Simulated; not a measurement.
**wB97M-V/3-21G run of H2 (hydrogen)**

What is the electronic atomisation energy of H2 (hydrogen) at wB97M-V/3-21G? 

The calculation is run with an electronic-structure code.

23 further runs of the same task are left out: 23 set aside as unsound or not needed.

## Step 1: Starting point

H2: 2 atoms, total charge 0, spin state singlet. SMILES: `[H][H]`. Geometry: relaxed at PBE0-D4/def2-TZVP.

Bond lengths: H1–H2 0.746 Å.

## Step 2: A single-point energy at wB97M-V/3-21G

Contents of molecule.yaml:

```yaml
crystal:
  periodic: [false, false, false]
  atoms:
    - {symbol: H, position_ang: [0.319300, -0.099200, 0.165500]}
    - {symbol: H, position_ang: [-0.319300, 0.099200, -0.165500]}
basis:
  gaussian: {orbitals: 3-21G.json}
magnetization: {spin_polarized: false, initial_magnetization: 0}
hamiltonian: {xc: {name: wB97M-V}}
accuracy: high
```

The basis set 3-21G is read from a file made from the Basis Set Exchange's data (not shown).

Command:

```sh
$ dft run molecule.yaml --threads 1 --pin off --max-ram 2610MiB --events-out events.jsonl --progress --plain --runs-dir runs
```

The program printed:

```text
Warning: RAYON_NUM_THREADS=1 ignored (pool sized by the plan → 1); use --threads N
Functional definition: wB97M-V
  name "wB97M-V"
  parameter omega = 0.3/bohr
  parameter cx = 0.15
  parameter cx01 = 1.007
  parameter cx10 = 0.259
  parameter css00 = 0.443
  parameter css04 = -1.437
  parameter css10 = -4.535
  parameter css20 = -3.390
  parameter css43 = 4.278
  parameter cos00 = 1.000
  parameter cos10 = 1.358
  parameter cos20 = 2.924
  parameter cos21 = -8.812
  parameter cos60 = -1.390
  parameter cos61 = 9.142
  parameter b = 6.0
  parameter c = 0.01
  gx(w, u) = 1 - cx + cx01*u + cx10*w
  gss(w, u) = css00 + css04*u^4 + css10*w + css20*w^2 + css43*w^4*u^3
  gos(w, u) = cos00 + cos10*w + (cos20 + cos21*u)*w^2 + (cos60 + cos61*u)*w^6
  exchange = spin_sum(e_x_unif_sr(omega)*gx(b97_w, b97_u_x)) + cx*exact_x_sr(omega) + exact_x_lr(omega)
  correlation = spin_sum(e_c_pw_mod_same_spin*gss(b97_w, b97_u_same))
      + integral(e_c_pw_mod_opposite_spin*gos(b97_w_opposite, b97_u_opposite)) + vv10(b, c)
42 factors; integrals over basis functions are off by at most 3.2e-8 eV
40 factors; integrals over basis functions are off by at most 5.3e-10 eV
mean field evaluation 1: about -31.3359 eV, gradient 1.4e-1 eV
mean field evaluation 2: about -31.3104 eV, gradient 3.0e-1 eV
mean field evaluation 4: about -31.3107 eV, gradient 7.2e-3 eV
mean field evaluation 8: about -31.3107 eV, gradient 9.9e-7 eV
mean field -31.31072098 eV, -1.1506477727 hartree, gradient 4.6e-9 eV, S^2 0.000000; 0 other end points of the search recorded, 0 dependent functions left out
reference -31.31072234 eV, -1.1506478230 hartree; 1, 1 occupied and 3, 3 virtual orbitals, 42 factors
Total energy: -31.31072234 eV, -1.1506478230 hartree
```

Run time: 0.95 s. Hardware: 1 thread of Arm Neoverse V1, shared host; peak memory 0.1 GiB.

## Step 3: The H atom, same level

Contents of job.yaml:

```yaml
crystal:
  periodic: [false, false, false]
  atoms:
    - {symbol: H, position_ang: [0.000000, 0.000000, 0.000000]}
basis:
  gaussian:
    orbitals: 3-21G.json
magnetization:
  spin_polarized: true
  initial_magnetization: 1
hamiltonian:
  xc: {name: wB97M-V}
accuracy: high
```

The basis set 3-21G is read from a file made from the Basis Set Exchange's data (not shown).

Run the same way, it converges to -0.48621 Eh (log not shown).

## Step 4: Summary of results

Level: wB97M-V/3-21G.

| quantity | value |
| --- | --- |
| molecule: total energy | -1.15065 Eh |
| H atom: total energy | -0.48621 Eh |
| H atom: ⟨S²⟩ | 0.750 |
| electronic atomisation energy | 4.850 eV |

**Reading.** Taking the molecule apart into free atoms costs 4.85 eV (468 kJ/mol), before zero-point energy and without spin-orbit coupling.
